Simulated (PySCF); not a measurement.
# CH10Si3: core binding energies at several levels of theory, part 2 of 3

PySCF 2.14.0. Atoms count from 0. The steps go on from the part before.

## Step 6: Core holes by ΔSCF: PBE, X2C

Job settings and geometry (Å):

```
{"job": {"kind": "xps", "xc": "PBE"}, "charge": 0, "multiplicity": 1}
C      0.089817     1.824567    -0.864819
Si    -0.080865     0.386087     0.350991
Si    -1.901977    -0.979160    -0.219175
Si     1.857622    -0.937257     0.352312
H     -0.821169     2.442140    -0.873880
H      0.940190     2.467550    -0.590824
H      0.259251     1.445846    -1.884406
H     -0.297740     0.902904     1.742483
H     -3.182357    -0.202964    -0.217059
H     -1.699447    -1.543644    -1.591394
H     -2.030043    -2.116042     0.744697
H      1.718988    -2.068827     1.321166
H      3.064831    -0.133037     0.724253
H      2.079087    -1.509675    -1.013680
```

With the program's defaults for keys left out, this is: delta-SCF UKS PBE, pcX-2 on the ionised atom, pcseg-1 elsewhere, spin-free X2C.

Log:

```text
ground state, core basis on atom 0 (C), 149 functions
  cycle   1  E = -913.66589812  |g| = 4.29e-01
  cycle   2  E = -913.58556107  |g| = 6.75e-01
  cycle   3  E = -913.71452795  |g| = 5.95e-02
  cycle   4  E = -913.71583263  |g| = 1.92e-02
  cycle   5  E = -913.71599921  |g| = 3.63e-03
  cycle   6  E = -913.71600504  |g| = 1.18e-03
  cycle   7  E = -913.71600580  |g| = 3.02e-04
  E(ground) = -913.71631174 Eh
hole in C 1s of atom 0
  cycle   1  E = -902.50948360  |g| = 1.52e+00
  cycle   2  E = -901.55058551  |g| = 1.99e+00
  cycle   3  E = -903.02305560  |g| = 3.35e-01
  cycle   4  E = -903.06953798  |g| = 1.18e-01
  cycle   5  E = -903.07915924  |g| = 3.14e-02
  cycle   6  E = -903.07989803  |g| = 5.32e-03
  cycle   7  E = -903.07991500  |g| = 2.04e-03
  cycle   8  E = -903.07991879  |g| = 3.31e-04
  E(ion) = -903.08019321 Eh   <S^2> = 0.7607   hole on atom = 1.000   binding energy = 289.424 eV
ground state, core basis on atom 1 (Si), 160 functions
  cycle   1  E = -913.78132830  |g| = 2.66e-01
  cycle   2  E = -913.78134710  |g| = 3.51e-02
  cycle   3  E = -913.78128505  |g| = 3.01e-02
  cycle   4  E = -913.78145389  |g| = 6.39e-03
  cycle   5  E = -913.78146788  |g| = 7.57e-04
  cycle   6  E = -913.78146864  |g| = 2.51e-04
  E(ground) = -913.78136907 Eh
hole in Si 1s of atom 1
  cycle   1  E = -844.96121709  |g| = 4.42e+00
  cycle   2  E = -844.59398861  |g| = 2.46e+00
  cycle   3  E = -845.27568835  |g| = 1.02e+00
  cycle   4  E = -845.95098105  |g| = 4.16e-01
  cycle   5  E = -846.07203265  |g| = 4.30e-02
  cycle   6  E = -846.07217150  |g| = 3.22e-02
  cycle   7  E = -846.07282049  |g| = 7.68e-03
  cycle   8  E = -846.07285754  |g| = 1.80e-03
  cycle   9  E = -846.07286157  |g| = 4.49e-04
  E(ion) = -846.07280569 Eh   <S^2> = 0.7515   hole on atom = 1.000   binding energy = 1842.444 eV
hole in Si 2p of atom 1
  cycle   1  E = -909.54822965  |g| = 1.24e+00
  cycle   2  E = -909.06899201  |g| = 1.39e+00
  cycle   3  E = -909.82695380  |g| = 3.02e-01
  cycle   4  E = -909.89300855  |g| = 1.03e-01
  cycle   5  E = -909.90029408  |g| = 2.13e-02
  cycle   6  E = -909.90055573  |g| = 3.96e-03
  cycle   7  E = -909.90056371  |g| = 8.87e-04
  cycle   8  E = -909.90056350  |g| = 2.61e-04
  E(ion) = -909.90051819 Eh   <S^2> = 0.7517   hole on atom = 1.002   binding energy = 105.603 eV
  2p3/2 = 105.410 eV   2p1/2 = 106.033 eV
ground state, core basis on atom 2 (Si), 160 functions
  cycle   1  E = -913.78034435  |g| = 2.66e-01
  cycle   2  E = -913.78037055  |g| = 3.58e-02
  cycle   3  E = -913.78032100  |g| = 2.95e-02
  cycle   4  E = -913.78049800  |g| = 6.95e-03
  cycle   5  E = -913.78051495  |g| = 1.18e-03
  cycle   6  E = -913.78051304  |g| = 2.39e-04
  E(ground) = -913.78055893 Eh
hole in Si 1s of atom 2
  cycle   1  E = -844.96198074  |g| = 4.42e+00
  cycle   2  E = -844.58458259  |g| = 2.42e+00
  cycle   3  E = -845.32887431  |g| = 9.69e-01
  cycle   4  E = -845.93898922  |g| = 4.15e-01
  cycle   5  E = -846.04863642  |g| = 1.55e-01
  cycle   6  E = -846.06039455  |g| = 5.29e-02
  cycle   7  E = -846.06185659  |g| = 1.48e-02
  cycle   8  E = -846.06202693  |g| = 1.72e-03
  cycle   9  E = -846.06202873  |g| = 5.76e-04
  cycle  10  E = -846.06203008  |g| = 1.22e-04
  E(ion) = -846.06210595 Eh   <S^2> = 0.7515   hole on atom = 1.000   binding energy = 1842.713 eV
hole in Si 2p of atom 2
  cycle   1  E = -909.54759310  |g| = 1.23e+00
  cycle   2  E = -909.14602885  |g| = 1.30e+00
  cycle   3  E = -909.81251898  |g| = 3.04e-01
  cycle   4  E = -909.87807980  |g| = 1.34e-01
  cycle   5  E = -909.88750345  |g| = 6.19e-02
  cycle   6  E = -909.88975690  |g| = 1.00e-02
  cycle   7  E = -909.88982701  |g| = 1.83e-03
  cycle   8  E = -909.88983169  |g| = 5.08e-04
  cycle   9  E = -909.88983163  |g| = 1.44e-04
  E(ion) = -909.88994358 Eh   <S^2> = 0.7520   hole on atom = 1.002   binding energy = 105.869 eV
  2p3/2 = 105.659 eV   2p1/2 = 106.282 eV
```

Wall time 19 s (1 thread of Arm Neoverse V1, shared host); peak memory 0.6 GiB.

Binding energies by hole, beside the orbital energy of the ground state; the difference holds orbital relaxation and, for a density functional, its self-interaction error:

| hole | stands for | environment | ΔSCF (eV; 2p as the shell's mean) | −ε (eV) | ⟨S²⟩ |
| --- | --- | --- | --- | --- | --- |
| C1s on C0 | C0 | methyl carbon bonded to Si | 289.42 | 269.1 | 0.761 |
| Si1s on Si1 | Si1 | silicon bonded to C, 2 Si, H | 1842.44 | 1783.4 | 0.752 |
| Si2p on Si1 | Si1 | silicon bonded to C, 2 Si, H | 105.62 | 94.0 | 0.752 |
| Si1s on Si2 | Si2, Si3 | silicon bonded to Si, 3 H | 1842.71 | 1783.3 | 0.752 |
| Si2p on Si2 | Si2, Si3 | silicon bonded to Si, 3 H | 105.87 | 93.9 | 0.752 |

Each hole run stands for the others of its class of like atoms.

With the spin-orbit splitting: Si1 2p3/2 105.41, 2p1/2 106.03 eV; Si2 2p3/2 105.66, 2p1/2 106.28 eV. The table gives each 2p level as the mean over the whole 2p shell (two parts 2p3/2, one part 2p1/2), which differs a little from the single hole in the log.

## Step 7: Core-electron binding energies: HF, X2C

Same as in step 6 but for these lines:

```diff
@@ -1,2 +1,2 @@
-{"job": {"kind": "xps", "xc": "PBE"}, "charge": 0, "multiplicity": 1}
+{"job": {"kind": "xps", "xc": "HF"}, "charge": 0, "multiplicity": 1}
 C      0.089817     1.824567    -0.864819
```

Method: delta-SCF UKS HF, pcX-2 on the ionised atom, pcseg-1 elsewhere, spin-free X2C.

Log:

```text
ground state, core basis on atom 0 (C), 149 functions
  cycle   1  E = -912.04177609  |g| = 3.11e-01
  cycle   2  E = -912.09088978  |g| = 8.58e-02
  cycle   3  E = -912.09551500  |g| = 2.23e-02
  cycle   4  E = -912.09580102  |g| = 4.25e-03
  cycle   5  E = -912.09581492  |g| = 1.15e-03
  cycle   6  E = -912.09581609  |g| = 3.40e-04
  E(ground) = -912.09581609 Eh
hole in C 1s of atom 0
  cycle   1  E = -900.87058663  |g| = 1.49e+00
  cycle   2  E = -901.23339899  |g| = 7.70e-01
  cycle   3  E = -901.43113183  |g| = 9.87e-02
  cycle   4  E = -901.43539927  |g| = 2.01e-02
  cycle   5  E = -901.43602401  |g| = 1.17e-02
  cycle   6  E = -901.43636714  |g| = 3.86e-03
  cycle   7  E = -901.43640480  |g| = 9.49e-04
  cycle   8  E = -901.43640652  |g| = 2.77e-04
  E(ion) = -901.43640652 Eh   <S^2> = 0.7852   hole on atom = 1.000   binding energy = 290.057 eV
ground state, core basis on atom 1 (Si), 160 functions
  cycle   1  E = -912.16302370  |g| = 7.17e-02
  cycle   2  E = -912.16317531  |g| = 6.18e-03
  cycle   3  E = -912.16318278  |g| = 1.83e-03
  cycle   4  E = -912.16318395  |g| = 5.89e-04
  cycle   5  E = -912.16318413  |g| = 1.27e-04
  E(ground) = -912.16318413 Eh
hole in Si 1s of atom 1
  cycle   1  E = -843.23077862  |g| = 4.32e+00
  cycle   2  E = -844.17785360  |g| = 1.04e+00
  cycle   3  E = -844.30423222  |g| = 1.01e-01
  cycle   4  E = -844.30806970  |g| = 2.06e-02
  cycle   5  E = -844.30832754  |g| = 4.92e-03
  cycle   6  E = -844.30836851  |g| = 2.40e-03
  cycle   7  E = -844.30838055  |g| = 1.45e-03
  cycle   8  E = -844.30838716  |g| = 6.51e-04
  cycle   9  E = -844.30838874  |g| = 1.81e-04
  E(ion) = -844.30838874 Eh   <S^2> = 0.7554   hole on atom = 1.000   binding energy = 1846.423 eV
hole in Si 2p of atom 1
  cycle   1  E = -907.94130291  |g| = 1.21e+00
  cycle   2  E = -908.23740057  |g| = 4.34e-01
  cycle   3  E = -908.28300882  |g| = 3.12e-02
  cycle   4  E = -908.28377624  |g| = 1.18e-02
  cycle   5  E = -908.28393900  |g| = 5.53e-03
  cycle   6  E = -908.28400984  |g| = 2.84e-03
  cycle   7  E = -908.28403141  |g| = 1.44e-03
  cycle   8  E = -908.28403759  |g| = 4.72e-04
  E(ion) = -908.28403759 Eh   <S^2> = 0.7612   hole on atom = 1.002   binding energy = 105.557 eV
  2p3/2 = 105.367 eV   2p1/2 = 105.961 eV
ground state, core basis on atom 2 (Si), 160 functions
  cycle   1  E = -912.16114891  |g| = 7.16e-02
  cycle   2  E = -912.16129881  |g| = 5.69e-03
  cycle   3  E = -912.16130634  |g| = 1.24e-03
  cycle   4  E = -912.16130717  |g| = 4.45e-04
  E(ground) = -912.16130717 Eh
hole in Si 1s of atom 2
  cycle   1  E = -843.22600953  |g| = 4.32e+00
  cycle   2  E = -844.18650741  |g| = 1.01e+00
  cycle   3  E = -844.28781639  |g| = 7.88e-02
  cycle   4  E = -844.28950895  |g| = 1.35e-02
  cycle   5  E = -844.28963519  |g| = 4.81e-03
  cycle   6  E = -844.28966974  |g| = 2.51e-03
  cycle   7  E = -844.28968328  |g| = 1.46e-03
  cycle   8  E = -844.28969041  |g| = 6.12e-04
  cycle   9  E = -844.28969174  |g| = 1.65e-04
  E(ion) = -844.28969174 Eh   <S^2> = 0.7553   hole on atom = 1.000   binding energy = 1846.881 eV
hole in Si 2p of atom 2
  cycle   1  E = -907.93677934  |g| = 1.20e+00
  cycle   2  E = -908.23722069  |g| = 3.99e-01
  cycle   3  E = -908.26644841  |g| = 2.75e-02
  cycle   4  E = -908.26703903  |g| = 1.05e-02
  cycle   5  E = -908.26717934  |g| = 5.45e-03
  cycle   6  E = -908.26724374  |g| = 2.76e-03
  cycle   7  E = -908.26726380  |g| = 1.32e-03
  cycle   8  E = -908.26726945  |g| = 4.88e-04
  E(ion) = -908.26726945 Eh   <S^2> = 0.7625   hole on atom = 1.002   binding energy = 105.962 eV
  2p3/2 = 105.764 eV   2p1/2 = 106.358 eV
```

Wall time 23 s (1 thread of Arm Neoverse V1, shared host); peak memory 0.65 GiB.

Binding energies by hole, beside the orbital energy of the ground state; the difference holds orbital relaxation and, for a density functional, its self-interaction error:

| hole | stands for | environment | ΔSCF (eV; 2p as the shell's mean) | −ε (eV) | ⟨S²⟩ |
| --- | --- | --- | --- | --- | --- |
| C1s on C0 | C0 | methyl carbon bonded to Si | 290.06 | 305.5 | 0.785 |
| Si1s on Si1 | Si1 | silicon bonded to C, 2 Si, H | 1846.42 | 1875.7 | 0.755 |
| Si2p on Si1 | Si1 | silicon bonded to C, 2 Si, H | 105.57 | 114.9 | 0.761 |
| Si1s on Si2 | Si2, Si3 | silicon bonded to Si, 3 H | 1846.88 | 1875.8 | 0.755 |
| Si2p on Si2 | Si2, Si3 | silicon bonded to Si, 3 H | 105.96 | 114.9 | 0.763 |

Each hole run stands for the others of its class of like atoms.

With the spin-orbit splitting: Si1 2p3/2 105.37, 2p1/2 105.96 eV; Si2 2p3/2 105.76, 2p1/2 106.36 eV. The table gives each 2p level as the mean over the whole 2p shell (two parts 2p3/2, one part 2p1/2), which differs a little from the single hole in the log.

## Step 8: Core-electron binding energies: SCAN, X2C

Same as in step 7 but for these lines:

```diff
@@ -1,2 +1,2 @@
-{"job": {"kind": "xps", "xc": "HF"}, "charge": 0, "multiplicity": 1}
+{"job": {"kind": "xps", "basis": "pcX-1"}, "charge": 0, "multiplicity": 1}
 C      0.089817     1.824567    -0.864819
```

With the program's defaults for keys left out, this is: delta-SCF UKS SCAN, pcX-1 on the ionised atom, pcseg-1 elsewhere, spin-free X2C.

Log:

```text
ground state, core basis on atom 0 (C), 128 functions
  cycle   1  E = -914.15013480  |g| = 3.70e-01
  cycle   2  E = -914.11682252  |g| = 5.05e-01
  cycle   3  E = -914.18626143  |g| = 4.22e-02
  cycle   4  E = -914.18686405  |g| = 1.41e-02
  cycle   5  E = -914.18695434  |g| = 2.85e-03
  cycle   6  E = -914.18695794  |g| = 9.76e-04
  cycle   7  E = -914.18695753  |g| = 2.90e-04
  E(ground) = -914.28340656 Eh
hole in C 1s of atom 0
  cycle   1  E = -902.94901498  |g| = 1.50e+00
  cycle   2  E = -902.34830821  |g| = 1.73e+00
  cycle   3  E = -903.47631303  |g| = 3.18e-01
  cycle   4  E = -903.51782169  |g| = 7.23e-02
  cycle   5  E = -903.52118630  |g| = 2.55e-02
  cycle   6  E = -903.52170893  |g| = 4.12e-03
  cycle   7  E = -903.52172198  |g| = 2.30e-03
  cycle   8  E = -903.52172800  |g| = 8.03e-04
  cycle   9  E = -903.52172907  |g| = 2.82e-04
  E(ion) = -903.61701891 Eh   <S^2> = 0.7677   hole on atom = 1.000   binding energy = 290.247 eV
ground state, core basis on atom 1 (Si), 140 functions
  cycle   1  E = -914.28400172  |g| = 1.82e-01
  cycle   2  E = -914.28371084  |g| = 5.27e-02
  cycle   3  E = -914.28346151  |g| = 5.71e-02
  cycle   4  E = -914.28441130  |g| = 5.22e-03
  cycle   5  E = -914.28441998  |g| = 7.71e-04
  cycle   6  E = -914.28441818  |g| = 1.43e-04
  E(ground) = -914.33801277 Eh
hole in Si 1s of atom 1
  cycle   1  E = -845.36468304  |g| = 4.35e+00
  cycle   2  E = -845.40480599  |g| = 2.14e+00
  cycle   3  E = -845.98803672  |g| = 7.90e-01
  cycle   4  E = -846.39523967  |g| = 2.60e-01
  cycle   5  E = -846.44485248  |g| = 2.96e-02
  cycle   6  E = -846.44506343  |g| = 1.94e-02
  cycle   7  E = -846.44528649  |g| = 7.09e-03
  cycle   8  E = -846.44531543  |g| = 1.69e-03
  cycle   9  E = -846.44531765  |g| = 3.25e-04
  E(ion) = -846.50765502 Eh   <S^2> = 0.7526   hole on atom = 1.000   binding energy = 1845.758 eV
hole in Si 2p of atom 1
  cycle   1  E = -910.02096573  |g| = 1.24e+00
  cycle   2  E = -909.79297967  |g| = 1.16e+00
  cycle   3  E = -910.31649933  |g| = 2.44e-01
  cycle   4  E = -910.36040270  |g| = 6.96e-02
  cycle   5  E = -910.36382595  |g| = 1.34e-02
  cycle   6  E = -910.36390621  |g| = 7.00e-03
  cycle   7  E = -910.36393529  |g| = 6.68e-04
  cycle   8  E = -910.36393562  |g| = 3.23e-04
  E(ion) = -910.42915065 Eh   <S^2> = 0.7521   hole on atom = 1.002   binding energy = 106.366 eV
  2p3/2 = 106.164 eV   2p1/2 = 106.784 eV
ground state, core basis on atom 2 (Si), 140 functions
  cycle   1  E = -914.28381337  |g| = 1.82e-01
  cycle   2  E = -914.28380733  |g| = 3.91e-02
  cycle   3  E = -914.28383711  |g| = 3.15e-02
  cycle   4  E = -914.28423417  |g| = 5.03e-03
  cycle   5  E = -914.28424115  |g| = 8.03e-04
  cycle   6  E = -914.28423976  |g| = 9.54e-05
  E(ground) = -914.33822471 Eh
hole in Si 1s of atom 2
  cycle   1  E = -845.36522532  |g| = 4.35e+00
  cycle   2  E = -845.54134503  |g| = 2.06e+00
  cycle   3  E = -846.11923734  |g| = 6.64e-01
  cycle   4  E = -846.38843588  |g| = 2.45e-01
  cycle   5  E = -846.43133122  |g| = 7.16e-02
  cycle   6  E = -846.43383345  |g| = 2.93e-02
  cycle   7  E = -846.43431387  |g| = 6.96e-03
  cycle   8  E = -846.43435066  |g| = 1.89e-03
  cycle   9  E = -846.43435389  |g| = 3.01e-04
  E(ion) = -846.49659711 Eh   <S^2> = 0.7524   hole on atom = 1.000   binding energy = 1846.065 eV
hole in Si 2p of atom 2
  cycle   1  E = -910.02034272  |g| = 1.23e+00
  cycle   2  E = -909.90522200  |g| = 1.05e+00
  cycle   3  E = -910.31614583  |g| = 2.14e-01
  cycle   4  E = -910.34866066  |g| = 8.49e-02
  cycle   5  E = -910.35310265  |g| = 3.12e-02
  cycle   6  E = -910.35368416  |g| = 6.30e-03
  cycle   7  E = -910.35370960  |g| = 2.02e-03
  cycle   8  E = -910.35371351  |g| = 3.99e-04
  E(ion) = -910.41924944 Eh   <S^2> = 0.7528   hole on atom = 1.002   binding energy = 106.641 eV
  2p3/2 = 106.441 eV   2p1/2 = 107.061 eV
```

Run time: 27 s. Hardware: 1 thread of Arm Neoverse V1, shared host; peak memory 0.48 GiB.

The holes in one table. −ε is the ground-state orbital energy:

| hole | stands for | environment | ΔSCF (eV; 2p as the shell's mean) | −ε (eV) | ⟨S²⟩ |
| --- | --- | --- | --- | --- | --- |
| C1s on C0 | C0 | methyl carbon bonded to Si | 290.25 | 273.4 | 0.768 |
| Si1s on Si1 | Si1 | silicon bonded to C, 2 Si, H | 1845.76 | 1793.2 | 0.753 |
| Si2p on Si1 | Si1 | silicon bonded to C, 2 Si, H | 106.37 | 96.1 | 0.752 |
| Si1s on Si2 | Si2, Si3 | silicon bonded to Si, 3 H | 1846.06 | 1793.2 | 0.752 |
| Si2p on Si2 | Si2, Si3 | silicon bonded to Si, 3 H | 106.65 | 96.1 | 0.753 |

Each hole run stands for the others of its class of like atoms.

With the spin-orbit splitting: Si1 2p3/2 106.16, 2p1/2 106.78 eV; Si2 2p3/2 106.44, 2p1/2 107.06 eV. The table gives each 2p level as the mean over the whole 2p shell (two parts 2p3/2, one part 2p1/2), which differs a little from the single hole in the log.

## Step 9: X-ray photoelectron lines: SCAN, X2C

Same as in step 8 but for these lines:

```diff
@@ -1,2 +1,2 @@
-{"job": {"kind": "xps", "basis": "pcX-1"}, "charge": 0, "multiplicity": 1}
+{"job": {"kind": "xps", "basis": "def2-TZVP"}, "charge": 0, "multiplicity": 1}
 C      0.089817     1.824567    -0.864819
```

Level: delta-SCF UKS SCAN, def2-TZVP on the ionised atom, pcseg-1 elsewhere, spin-free X2C.

Log:

```text
ground state, core basis on atom 0 (C), 135 functions
  cycle   1  E = -914.16558940  |g| = 3.84e-01
  cycle   2  E = -914.12656922  |g| = 5.30e-01
  cycle   3  E = -914.20455057  |g| = 4.40e-02
  cycle   4  E = -914.20523764  |g| = 1.48e-02
  cycle   5  E = -914.20533430  |g| = 3.00e-03
  cycle   6  E = -914.20533976  |g| = 1.08e-03
  cycle   7  E = -914.20533917  |g| = 3.20e-04
  E(ground) = -914.30207020 Eh
hole in C 1s of atom 0
  cycle   1  E = -902.96558830  |g| = 1.47e+00
  cycle   2  E = -902.39362665  |g| = 1.59e+00
  cycle   3  E = -903.45857872  |g| = 3.64e-01
  cycle   4  E = -903.52039490  |g| = 7.51e-02
  cycle   5  E = -903.52440761  |g| = 2.40e-02
  cycle   6  E = -903.52484048  |g| = 4.39e-03
  cycle   7  E = -903.52485714  |g| = 2.37e-03
  cycle   8  E = -903.52486172  |g| = 7.91e-04
  cycle   9  E = -903.52486357  |g| = 2.88e-04
  E(ion) = -903.62018528 Eh   <S^2> = 0.7665   hole on atom = 1.000   binding energy = 290.669 eV
ground state, core basis on atom 1 (Si), 137 functions
  cycle   1  E = -914.23094207  |g| = 3.63e-02
  cycle   2  E = -914.23089613  |g| = 2.77e-02
  cycle   3  E = -914.23103045  |g| = 9.72e-03
  cycle   4  E = -914.23105977  |g| = 6.71e-04
  cycle   5  E = -914.23105921  |g| = 3.42e-04
  E(ground) = -914.28559591 Eh
hole in Si 1s of atom 1
  cycle   1  E = -845.29196942  |g| = 2.95e+00
  cycle   2  E = -845.20583879  |g| = 1.78e+00
  cycle   3  E = -845.86232434  |g| = 6.87e-01
  cycle   4  E = -846.23289935  |g| = 1.60e-01
  cycle   5  E = -846.25278850  |g| = 1.79e-02
  cycle   6  E = -846.25286440  |g| = 1.55e-02
  cycle   7  E = -846.25302138  |g| = 3.27e-03
  cycle   8  E = -846.25302874  |g| = 1.04e-03
  cycle   9  E = -846.25302976  |g| = 4.45e-04
  E(ion) = -846.31577851 Eh   <S^2> = 0.7525   hole on atom = 1.000   binding energy = 1849.553 eV
hole in Si 2p of atom 1
  cycle   1  E = -909.96631906  |g| = 1.19e+00
  cycle   2  E = -909.66910110  |g| = 1.13e+00
  cycle   3  E = -910.23840808  |g| = 2.85e-01
  cycle   4  E = -910.30233039  |g| = 6.40e-02
  cycle   5  E = -910.30519617  |g| = 1.65e-02
  cycle   6  E = -910.30536257  |g| = 3.96e-03
  cycle   7  E = -910.30537027  |g| = 8.38e-04
  cycle   8  E = -910.30537218  |g| = 3.85e-04
  E(ion) = -910.37239015 Eh   <S^2> = 0.7519   hole on atom = 1.003   binding energy = 106.484 eV
  2p3/2 = 106.288 eV   2p1/2 = 106.899 eV
ground state, core basis on atom 2 (Si), 137 functions
  cycle   1  E = -914.22835565  |g| = 4.20e-02
  cycle   2  E = -914.22838399  |g| = 2.62e-02
  cycle   3  E = -914.22850710  |g| = 7.15e-03
  cycle   4  E = -914.22852637  |g| = 5.57e-04
  cycle   5  E = -914.22852656  |g| = 4.34e-04
  E(ground) = -914.28335247 Eh
hole in Si 1s of atom 2
  cycle   1  E = -845.28895559  |g| = 2.95e+00
  cycle   2  E = -845.28179965  |g| = 1.70e+00
  cycle   3  E = -845.92354956  |g| = 6.07e-01
  cycle   4  E = -846.21648142  |g| = 1.69e-01
  cycle   5  E = -846.23532664  |g| = 6.93e-02
  cycle   6  E = -846.23814245  |g| = 1.56e-02
  cycle   7  E = -846.23827144  |g| = 5.43e-03
  cycle   8  E = -846.23829541  |g| = 8.48e-04
  cycle   9  E = -846.23829775  |g| = 4.10e-04
  E(ion) = -846.30095243 Eh   <S^2> = 0.7523   hole on atom = 1.000   binding energy = 1849.895 eV
hole in Si 2p of atom 2
  cycle   1  E = -909.96201919  |g| = 1.18e+00
  cycle   2  E = -909.76677781  |g| = 1.02e+00
  cycle   3  E = -910.22970481  |g| = 2.69e-01
  cycle   4  E = -910.28658797  |g| = 8.42e-02
  cycle   5  E = -910.29054979  |g| = 3.70e-02
  cycle   6  E = -910.29138110  |g| = 7.36e-03
  cycle   7  E = -910.29141818  |g| = 1.62e-03
  cycle   8  E = -910.29142125  |g| = 5.20e-04
  cycle   9  E = -910.29142083  |g| = 2.46e-04
  E(ion) = -910.35858922 Eh   <S^2> = 0.7526   hole on atom = 1.003   binding energy = 106.798 eV
  2p3/2 = 106.603 eV   2p1/2 = 107.214 eV
```

Wall time 30 s (1 thread of Arm Neoverse V1, shared host); peak memory 0.48 GiB.

Binding energies by hole, beside the orbital energy of the ground state; the difference holds orbital relaxation and, for a density functional, its self-interaction error:

| hole | stands for | environment | ΔSCF (eV; 2p as the shell's mean) | −ε (eV) | ⟨S²⟩ |
| --- | --- | --- | --- | --- | --- |
| C1s on C0 | C0 | methyl carbon bonded to Si | 290.67 | 273.5 | 0.766 |
| Si1s on Si1 | Si1 | silicon bonded to C, 2 Si, H | 1849.55 | 1794.1 | 0.752 |
| Si2p on Si1 | Si1 | silicon bonded to C, 2 Si, H | 106.49 | 96.1 | 0.752 |
| Si1s on Si2 | Si2, Si3 | silicon bonded to Si, 3 H | 1849.90 | 1794.2 | 0.752 |
| Si2p on Si2 | Si2, Si3 | silicon bonded to Si, 3 H | 106.81 | 96.2 | 0.753 |

Each hole run stands for the others of its class of like atoms.

With the spin-orbit splitting: Si1 2p3/2 106.29, 2p1/2 106.90 eV; Si2 2p3/2 106.60, 2p1/2 107.21 eV. The table gives each 2p level as the mean over the whole 2p shell (two parts 2p3/2, one part 2p1/2), which differs a little from the single hole in the log.

[end of part 2 of 3]
